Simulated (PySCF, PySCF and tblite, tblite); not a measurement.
# C₆H₁₄N+: a path driven as ring inversion, and NMR exchange

Aim: the barrier and rate of ring inversion in C₆H₁₄N+ (`C[NH+]1CCCCC1`), and what it does to NMR lines.

Programs: PySCF 2.14.0 with density-fitted response routines of our own, and tblite 0.8.0. All values are computed, except where a source is named. Atoms count from 0 throughout.

## Step 1: The molecule as given

21 atoms, charge 1, multiplicity 1; geometry from: force field or distance geometry start.

Bonds of the start (Å): C0–H7 1.10, C0–H8 1.09, C0–H9 1.08, C0–N1 1.52, C2–C3 1.54, C2–H11 1.09, C2–H12 1.10, C3–C4 1.52, C3–H13 1.09, C3–H14 1.10, C4–C5 1.53, C4–H15 1.10, C4–H16 1.09, C5–C6 1.53, C5–H17 1.09, C5–H18 1.10, C6–H19 1.11, C6–H20 1.09, N1–C2 1.51, N1–C6 1.51, N1–H10 1.02.

## Step 2: GFN2-xTB relaxation, start minimum

What the job is given:

```
{"job": {"xc": "GFN2-xTB", "basis": "xTB", "kind": "relax"}, "charge": 1, "multiplicity": 1}
C      2.410900    -0.053700     0.106000
N      0.921600     0.004600    -0.187800
C      0.241600    -1.274800     0.253300
C     -1.230100    -1.208300    -0.178800
C     -1.928900     0.021900     0.386200
C     -1.180500     1.294100    -0.002900
C      0.286700     1.233700     0.415700
H      2.861300     0.867800    -0.282100
H      2.552100    -0.130400     1.189000
H      2.812600    -0.923000    -0.402900
H      0.827600     0.069600    -1.202200
H      0.739400    -2.109700    -0.238400
H      0.336400    -1.359400     1.346600
H     -1.293000    -1.217500    -1.268100
H     -1.749900    -2.106900     0.183100
H     -2.956400     0.072600     0.008900
H     -1.994400    -0.045700     1.474500
H     -1.241300     1.440700    -1.085000
H     -1.655500     2.163300     0.476600
H      0.400800     1.169700     1.514100
H      0.830100     2.108200     0.049300
```

Started as:

```
OMP_NUM_THREADS=1 python ens_run.py task.json out
```

This one command runs the whole study; its stages follow in the order run.

Log:

```text
step      E/eV     max force
  0    -612.61540    1.318
  1    -612.66790    0.416
  2    -612.68490    0.272
  3    -612.69435    0.187
  4    -612.69684    0.137
  5    -612.69941    0.137
  6    -612.70190    0.133
  7    -612.70405    0.118
  8    -612.70554    0.073
  9    -612.70659    0.075
 10    -612.70739    0.058
 11    -612.70808    0.057
 12    -612.70874    0.057
 13    -612.70934    0.061
 14    -612.70985    0.051
 15    -612.71023    0.039
 16    -612.71049    0.029
 17    -612.71062    0.021
 18    -612.71069    0.021
 19    -612.71075    0.021
 20    -612.71082    0.017
 21    -612.71089    0.016
 22    -612.71093    0.011
 23    -612.71095    0.013
 24    -612.71097    0.013
 25    -612.71100    0.012
 26    -612.71104    0.015
 27    -612.71108    0.011
 28    -612.71110    0.009
 29    -612.71112    0.009
 30    -612.71113    0.008
 31    -612.71114    0.006
 32    -612.71114    0.005
 33    -612.71115    0.005
 34    -612.71115    0.006
 35    -612.71115    0.004
 36    -612.71116    0.003
```

Gain 0.096 eV; displacement 0.04 Å root mean square.

## Step 3: Relaxed scan, ring torsion 3 driven

What the job is given:

```
{"job": {"xc": "GFN2-xTB", "basis": "xTB", "coordinate": [["t", [3, 4, 5, 6], 1.0]], "kind": "drive"}, "charge": 1, "multiplicity": 1}
C      2.372174    -0.049010     0.091521
N      0.929354     0.001798    -0.193079
C      0.233770    -1.236077     0.245966
C     -1.227332    -1.202865    -0.183791
C     -1.923504     0.023883     0.398323
C     -1.173173     1.286594    -0.015352
C      0.286909     1.198519     0.410282
H      2.862455     0.852341    -0.271815
H      2.531627    -0.125486     1.165809
H      2.824249    -0.912906    -0.392479
H      0.798328     0.073337    -1.209280
H      0.743806    -2.098467    -0.187476
H      0.308904    -1.296519     1.333728
H     -1.294800    -1.188411    -1.273891
H     -1.714900    -2.113509     0.161948
H     -2.951127     0.070384     0.042798
H     -1.952637    -0.049199     1.486314
H     -1.238483     1.422638    -1.097208
H     -1.621616     2.162459     0.451798
H      0.362046     1.109059     1.496044
H      0.835029     2.088381     0.094875
```

Log:

```text
point  coordinate     E/eV
  0    -42.900     -612.65729
  1    -29.300     -612.53160
  2    -15.200     -612.38763
  3     -0.700     -612.27680
  4     14.100     -612.24661
  5     28.600     -612.29376
  6     42.800     -612.38319
  7     56.400     -612.45990
```

The highest point is number 4, 9.5 kcal/mol above the first.

## Step 4: Relaxed scan, ring torsion 0 driven

What the job is given:

```
{"job": {"xc": "GFN2-xTB", "basis": "xTB", "coordinate": [["t", [6, 1, 2, 3], 1.0]], "kind": "drive"}, "charge": 1, "multiplicity": 1}
C      2.331704    -0.063983    -0.133797
N      0.863683    -0.025408    -0.209181
C      0.219054    -1.154196     0.505760
C     -1.240169    -1.276796     0.056017
C     -1.827142     0.102255    -0.276843
C     -1.175208     1.165476     0.601066
C      0.321391     1.271974     0.286510
H      2.757806     0.800239    -0.640609
H      2.646526    -0.051189     0.908547
H      2.712075    -0.969204    -0.603898
H      0.589364    -0.116602    -1.193031
H      0.764845    -2.074594     0.293378
H      0.292116    -0.954075     1.575889
H     -1.316506    -1.930539    -0.813226
H     -1.808762    -1.742454     0.859850
H     -1.676444     0.348441    -1.330393
H     -2.901879     0.093337    -0.107765
H     -1.642573     2.134586     0.434999
H     -1.330426     0.905915     1.648224
H      0.878273     1.552246     1.182257
H      0.503775     2.027562    -0.479620
```

Log:

```text
point  coordinate     E/eV
  0     58.400     -612.43504
  1     45.600     -612.33811
  2     32.400     -612.23501
  3     19.000     -612.15534
  4      5.400     -612.11584
  5     -8.800     -612.17907
  6    -22.300     -612.31009
  7    -35.300     -612.45779
  8    -47.800     -612.56695
  9    -59.700     -612.58931
```

The highest point is number 4, 7.4 kcal/mol above the first.

## Step 5: Nudged elastic band, leg 1

What the job is given:

```
{"job": {"xc": "GFN2-xTB", "basis": "xTB", "kind": "neb"}, "charge": 1, "multiplicity": 1}
C      2.372174    -0.049010     0.091521
N      0.929354     0.001798    -0.193079
C      0.233770    -1.236077     0.245966
C     -1.227332    -1.202865    -0.183791
C     -1.923504     0.023883     0.398323
C     -1.173173     1.286594    -0.015352
C      0.286909     1.198519     0.410282
H      2.862455     0.852341    -0.271815
H      2.531627    -0.125486     1.165809
H      2.824249    -0.912906    -0.392479
H      0.798328     0.073337    -1.209280
H      0.743806    -2.098467    -0.187476
H      0.308904    -1.296519     1.333728
H     -1.294800    -1.188411    -1.273891
H     -1.714900    -2.113509     0.161948
H     -2.951127     0.070384     0.042798
H     -1.952637    -0.049199     1.486314
H     -1.238483     1.422638    -1.097208
H     -1.621616     2.162459     0.451798
H      0.362046     1.109059     1.496044
H      0.835029     2.088381     0.094875
```

Log:

```text
image   E - E0 / eV
  0       0.0000
  1       0.0843
  2       0.2860
  3       0.4481
  4       0.4401
  5       0.3065
  6       0.2317
```

The highest point is number 3, 10.3 kcal/mol above the first.

## Step 6: Saddle search, leg 1

What the job is given:

```
{"job": {"xc": "GFN2-xTB", "basis": "xTB", "kind": "saddle"}, "charge": 1, "multiplicity": 1}
C      2.373250    -0.078148    -0.189945
N      0.909452    -0.029920    -0.323490
C      0.240970    -1.184959     0.321822
C     -1.171946    -1.287807    -0.223207
C     -1.974057     0.016342    -0.077343
C     -1.174101     1.312732     0.188969
C      0.360023     1.220624     0.246695
H      2.826312     0.805728    -0.635838
H      2.641516    -0.115014     0.864681
H      2.771071    -0.962835    -0.684142
H      0.665886    -0.059981    -1.321188
H      0.797970    -2.097179     0.101731
H      0.244400    -1.023848     1.401460
H     -1.120152    -1.577705    -1.274726
H     -1.688564    -2.091523     0.300075
H     -2.553340     0.153270    -0.989794
H     -2.696965    -0.101516     0.725846
H     -1.452023     2.043870    -0.567575
H     -1.500820     1.723646     1.143688
H      0.704275     1.268734     1.281654
H      0.796843     2.065491    -0.289373
```

Log:

```text
step      E/eV     max force
  0    -612.26310   0.0621
  1    -612.24940   0.0845
  2    -612.24527   0.1440
  3    -612.24648   0.0140
  4    -612.24561   0.1107
  5    -612.24645   0.0087
  6    -612.24646   0.0000
lowest wavenumbers (cm-1): -229.5 64.6 199.5 230.0 330.0 404.6
```

Point group C1; 1 imaginary mode, 230i cm⁻¹, carried by C5, C4, H18, H17. Steps downhill from it reached both ends.

## Step 7: Nudged elastic band, leg 2

What the job is given:

```
{"job": {"xc": "GFN2-xTB", "basis": "xTB", "kind": "neb"}, "charge": 1, "multiplicity": 1}
C      2.331704    -0.063983    -0.133797
N      0.863683    -0.025408    -0.209181
C      0.219054    -1.154196     0.505760
C     -1.240169    -1.276796     0.056017
C     -1.827142     0.102255    -0.276843
C     -1.175208     1.165476     0.601066
C      0.321391     1.271974     0.286510
H      2.757806     0.800239    -0.640609
H      2.646526    -0.051189     0.908547
H      2.712075    -0.969204    -0.603898
H      0.589364    -0.116602    -1.193031
H      0.764845    -2.074594     0.293378
H      0.292116    -0.954075     1.575889
H     -1.316506    -1.930539    -0.813226
H     -1.808762    -1.742454     0.859850
H     -1.676444     0.348441    -1.330393
H     -2.901879     0.093337    -0.107765
H     -1.642573     2.134586     0.434999
H     -1.330426     0.905915     1.648224
H      0.878273     1.552246     1.182257
H      0.503775     2.027562    -0.479620
```

Log:

```text
image   E - E0 / eV
  0       0.0000
  1       0.1382
  2       0.3232
  3       0.3531
  4       0.1751
  5      -0.0063
  6      -0.1156
```

The highest point is number 3, 8.1 kcal/mol above the first.

## Step 8: Saddle search, leg 2

What the job is given:

```
{"job": {"xc": "GFN2-xTB", "basis": "xTB", "kind": "saddle"}, "charge": 1, "multiplicity": 1}
C      2.257716    -0.051108     0.310294
N      0.979102     0.012727    -0.425328
C      0.227412    -1.295827    -0.301831
C     -1.199561    -1.217938     0.233504
C     -1.897858     0.042577    -0.250124
C     -1.163883     1.213125     0.383920
C      0.264166     1.317636    -0.144263
H      2.856672     0.834000     0.100109
H      2.069654    -0.109262     1.380837
H      2.826044    -0.926838    -0.000542
H      1.231456     0.068626    -1.412871
H      0.200777    -1.742096    -1.296699
H      0.808529    -1.953512     0.344776
H     -1.723272    -2.112727    -0.101034
H     -1.203330    -1.224337     1.324184
H     -1.878225     0.109500    -1.339145
H     -2.938601     0.037925     0.066345
H     -1.663302     2.156568     0.166284
H     -1.166037     1.083050     1.466945
H      0.863670     1.877990     0.573609
H      0.248872     1.879921    -1.078970
```

Log:

```text
step      E/eV     max force
  0    -612.12644   0.0242
  1    -612.11709   0.0507
  2    -612.12194   0.0255
  3    -612.11850   0.0208
  4    -612.11561   0.0200
  5    -612.11495   0.0282
  6    -612.11504   0.0058
  7    -612.11509   0.0524
  8    -612.11515   0.0073
  9    -612.11529   0.0139
 10    -612.11549   0.0145
 11    -612.11574   0.0078
 12    -612.11606   0.0251
 13    -612.11589   0.0024
 14    -612.03905   0.9273
 15    -612.11632   0.1012
 16    -612.11626   0.0567
 17    -612.11687   0.0735
 18    -612.12026   0.0443
 19    -612.11889   0.0662
 20    -612.11692   0.0681
 21    -612.11722   0.0493
 22    -612.11753   0.0193
 23    -612.11770   0.0391
 24    -612.11787   0.0189
 25    -612.11794   0.0422
 26    -612.11798   0.0097
 27    -612.11803   0.0222
 28    -612.11809   0.0055
 29    -612.11812   0.0215
 30    -612.11813   0.0042
lowest wavenumbers (cm-1): -180.5 14.8 286.5 315.0 363.2 400.3
```

Point group C1; 1 imaginary mode, 180i cm⁻¹, carried by C6, H19, H20, C5. It was not shown to link both ends.

## Step 9: Saddle search, leg 2

What the job is given:

```
{"job": {"xc": "GFN2-xTB", "basis": "xTB", "kind": "saddle"}, "charge": 1, "multiplicity": 1}
C      2.291753    -0.043298     0.204109
N      0.954479     0.006993    -0.416180
C      0.231974    -1.305748    -0.209256
C     -1.229991    -1.217044     0.228653
C     -1.887673     0.050857    -0.293831
C     -1.181493     1.213726     0.385346
C      0.271745     1.312493    -0.073494
H      2.873614     0.832298    -0.079244
H      2.192151    -0.067113     1.287851
H      2.828291    -0.933233    -0.120005
H      1.108216     0.056493    -1.424578
H      0.289633    -1.848362    -1.153917
H      0.783866    -1.875947     0.538721
H     -1.743798    -2.105603    -0.135791
H     -1.301042    -1.221243     1.317116
H     -1.805779     0.120838    -1.379873
H     -2.945862     0.053059    -0.040765
H     -1.668138     2.161441     0.159142
H     -1.233051     1.071048     1.465897
H      0.854363     1.801852     0.707433
H      0.316742     1.936493    -0.967334
```

Log:

```text
step      E/eV     max force
  0    -612.11584   0.1012
  1    -612.11496   0.0381
  2    -612.11511   0.0158
  3    -612.11531   0.0488
  4    -612.11526   0.0114
  5    -612.11549   0.0233
  6    -612.11587   0.0148
  7    -612.11622   0.0493
  8    -612.11609   0.0051
  9    -612.11637   0.0148
 10    -612.11666   0.0170
 11    -612.11696   0.0089
 12    -612.11725   0.0298
 13    -612.11712   0.0033
lowest wavenumbers (cm-1): -162.3 25.6 299.7 317.4 370.1 390.5
```

Point group C1; 1 imaginary mode, 162i cm⁻¹, carried by C2, C0, H12, H11. Steps downhill from it reached both ends.

## Step 10: Shieldings, start: PBE0/pcSseg-1 in cyclohexane

What the job is given:

```
{"job": {"kind": "nmr", "xc": "PBE0", "basis": "pcSseg-1", "solvent": "cyclohexane", "pop": false}, "charge": 1, "multiplicity": 1}
C      2.372174    -0.049010     0.091521
N      0.929354     0.001798    -0.193079
C      0.233770    -1.236077     0.245966
C     -1.227332    -1.202865    -0.183791
C     -1.923504     0.023883     0.398323
C     -1.173173     1.286594    -0.015352
C      0.286909     1.198519     0.410282
H      2.862455     0.852341    -0.271815
H      2.531627    -0.125486     1.165809
H      2.824249    -0.912906    -0.392479
H      0.798328     0.073337    -1.209280
H      0.743806    -2.098467    -0.187476
H      0.308904    -1.296519     1.333728
H     -1.294800    -1.188411    -1.273891
H     -1.714900    -2.113509     0.161948
H     -2.951127     0.070384     0.042798
H     -1.952637    -0.049199     1.486314
H     -1.238483     1.422638    -1.097208
H     -1.621616     2.162459     0.451798
H      0.362046     1.109059     1.496044
H      0.835029     2.088381     0.094875
```

Log:

```text
coarse grid: 16264 points
cycle   1  E = -291.1590962503  dE =  9.975e-01  |g| = 4.363e-01  |ddm| = 3.807e+00
cycle   2  E = -291.1419014818  dE =  1.719e-02  |g| = 5.521e-01  |ddm| = 8.137e-01
cycle   3  E = -291.2058018568  dE = -6.390e-02  |g| = 4.932e-02  |ddm| = 3.707e-01
cycle   4  E = -291.2061818837  dE = -3.800e-04  |g| = 2.217e-02  |ddm| = 4.614e-02
cycle   5  E = -291.2062874177  dE = -1.055e-04  |g| = 5.875e-03  |ddm| = 1.878e-02
cycle   6  E = -291.2062951840  dE = -7.766e-06  |g| = 9.168e-04  |ddm| = 5.674e-03
final grid: 153448 points
cycle   7  E = -291.2477807391  dE = -7.086e-05  |g| = 9.778e-03  |ddm| = 3.838e-02
cycle   8  E = -291.2477746098  dE =  6.129e-06  |g| = 1.106e-02  |ddm| = 1.654e-02
cycle   9  E = -291.2478053991  dE = -3.079e-05  |g| = 7.736e-04  |ddm| = 8.869e-03
cycle  10  E = -291.2478055152  dE = -1.161e-07  |g| = 2.575e-04  |ddm| = 7.857e-04
cycle  11  E = -291.2478055281  dE = -1.294e-08  |g| = 6.532e-05  |ddm| = 1.699e-04
cycle  12  E = -291.2478055289  dE = -7.167e-10  |g| = 2.261e-05  |ddm| = 5.083e-05
converged SCF energy = -291.2478055289

GIAO shielding tensors (ppm)
atom      isotropic    diamagn.    paramagn.     s11        s22        s33       span
  0 C      141.132     245.004    -103.872    109.117    124.523    189.755     80.638
  1 N      188.478     325.783    -137.305    176.064    179.331    210.038     33.974
  2 C      127.366     251.015    -123.649    104.982    116.950    160.164     55.182
  3 C      157.936     249.029     -91.092    154.633    156.764    162.412      7.778
  4 C      161.593     248.789     -87.197    157.151    157.747    169.880     12.729
  5 C      157.948     249.027     -91.079    154.637    156.784    162.423      7.786
  6 C      127.363     250.959    -123.596    104.974    116.941    160.174     55.200
  7 H       28.531      27.508       1.023     24.034     25.878     35.680     11.645
  8 H       28.681      28.162       0.519     24.886     26.319     34.838      9.952
  9 H       28.527      27.517       1.010     24.031     25.872     35.678     11.647
 10 H       27.813      34.693      -6.880     21.672     25.965     35.801     14.130
 11 H       28.073      31.051      -2.978     22.813     27.798     33.608     10.796
 12 H       28.751      32.075      -3.324     24.739     27.925     33.588      8.850
 13 H       29.972      31.236      -1.265     25.934     27.942     36.038     10.104
 14 H       29.350      29.048       0.301     24.278     26.737     37.033     12.755
 15 H       29.569      28.914       0.654     24.738     26.789     37.178     12.440
 16 H       30.158      30.500      -0.341     26.441     27.547     36.487     10.046
 17 H       29.965      31.208      -1.242     25.926     27.936     36.035     10.109
 18 H       29.352      29.018       0.335     24.282     26.740     37.035     12.752
 19 H       28.756      32.047      -3.292     24.743     27.932     33.593      8.851
 20 H       28.069      30.998      -2.929     22.810     27.793     33.606     10.796
```

It took 27 s on 1 thread of Intel Xeon Platinum 8488C, shared host; peak memory 1 GiB.

In short: HOMO -11.51 eV, LUMO -1.39 eV.

## Step 11: Shieldings, saddle of leg 2: PBE0/pcSseg-1 in cyclohexane

What the job is given:

```
{"job": {"kind": "nmr", "xc": "PBE0", "basis": "pcSseg-1", "solvent": "cyclohexane", "pop": false}, "charge": 1, "multiplicity": 1}
C      2.266735    -0.015888     0.274133
N      0.972230     0.001913    -0.435834
C      0.240580    -1.299849    -0.190555
C     -1.262399    -1.236008     0.126310
C     -1.900576     0.094442    -0.239941
C     -1.102813     1.182369     0.462060
C      0.257523     1.312201    -0.201917
H      2.870073     0.842218    -0.018462
H      2.095262     0.020140     1.349002
H      2.819984    -0.922210     0.032156
H      1.191830    -0.001007    -1.433195
H      0.394293    -1.912307    -1.079918
H      0.739272    -1.799307     0.640131
H     -1.758238    -2.053528    -0.395018
H     -1.411925    -1.395081     1.194950
H     -1.900278     0.254758    -1.319294
H     -2.935189     0.100044     0.096753
H     -1.599859     2.149040     0.390660
H     -1.002299     0.937588     1.520208
H      0.904496     1.949486     0.401345
H      0.121297     1.790984    -1.173574
```

Log:

```text
coarse grid: 16264 points
cycle   1  E = -291.1359433175  dE =  9.640e-01  |g| = 4.450e-01  |ddm| = 3.794e+00
cycle   2  E = -291.1137870196  dE =  2.216e-02  |g| = 5.793e-01  |ddm| = 8.633e-01
cycle   3  E = -291.1847373664  dE = -7.095e-02  |g| = 4.863e-02  |ddm| = 3.994e-01
cycle   4  E = -291.1850903732  dE = -3.530e-04  |g| = 2.385e-02  |ddm| = 4.773e-02
cycle   5  E = -291.1852129192  dE = -1.225e-04  |g| = 5.752e-03  |ddm| = 1.974e-02
cycle   6  E = -291.1852203495  dE = -7.430e-06  |g| = 7.910e-04  |ddm| = 5.593e-03
final grid: 153448 points
cycle   7  E = -291.2265965420  dE = -5.671e-05  |g| = 9.487e-03  |ddm| = 3.391e-02
cycle   8  E = -291.2265903456  dE =  6.196e-06  |g| = 1.082e-02  |ddm| = 1.600e-02
cycle   9  E = -291.2266197300  dE = -2.938e-05  |g| = 5.818e-04  |ddm| = 8.622e-03
cycle  10  E = -291.2266197961  dE = -6.602e-08  |g| = 1.925e-04  |ddm| = 6.073e-04
cycle  11  E = -291.2266198040  dE = -7.916e-09  |g| = 5.140e-05  |ddm| = 1.523e-04
cycle  12  E = -291.2266198045  dE = -5.125e-10  |g| = 1.444e-05  |ddm| = 4.062e-05
converged SCF energy = -291.2266198045

GIAO shielding tensors (ppm)
atom      isotropic    diamagn.    paramagn.     s11        s22        s33       span
  0 C      136.926     245.749    -108.823     98.468    129.783    182.525     84.057
  1 N      215.619     323.481    -107.862    205.607    217.667    223.583     17.976
  2 C      132.708     246.968    -114.259     94.850    127.119    176.157     81.307
  3 C      162.147     247.641     -85.494    155.178    160.830    170.433     15.255
  4 C      167.077     249.997     -82.920    155.956    166.961    178.312     22.356
  5 C      161.152     249.345     -88.193    150.545    162.259    170.651     20.106
  6 C      128.354     247.927    -119.572     97.359    122.694    165.010     67.651
  7 H       28.630      27.606       1.024     24.128     25.993     35.768     11.641
  8 H       28.551      29.311      -0.760     24.772     26.448     34.434      9.662
  9 H       28.604      27.533       1.071     24.013     26.160     35.641     11.628
 10 H       26.878      32.859      -5.980     20.981     22.209     37.445     16.464
 11 H       27.803      30.297      -2.494     21.962     27.466     33.981     12.020
 12 H       28.410      31.164      -2.754     22.691     29.544     32.996     10.305
 13 H       29.389      29.051       0.338     24.202     26.990     36.974     12.772
 14 H       29.604      30.476      -0.872     24.912     27.932     35.968     11.057
 15 H       30.507      31.283      -0.777     27.024     27.579     36.917      9.894
 16 H       29.544      29.126       0.419     24.707     26.648     37.278     12.571
 17 H       29.502      29.308       0.195     24.464     26.736     37.307     12.843
 18 H       29.986      31.379      -1.393     26.430     27.862     35.666      9.236
 19 H       28.290      31.015      -2.725     22.909     28.726     33.236     10.328
 20 H       27.977      30.719      -2.742     22.933     26.949     34.049     11.116
```

It took 28 s on 1 thread of Intel Xeon Platinum 8488C, shared host; peak memory 1 GiB.

Key values: HOMO -11.37 eV, LUMO -1.71 eV.

[end of part 1 of 3]
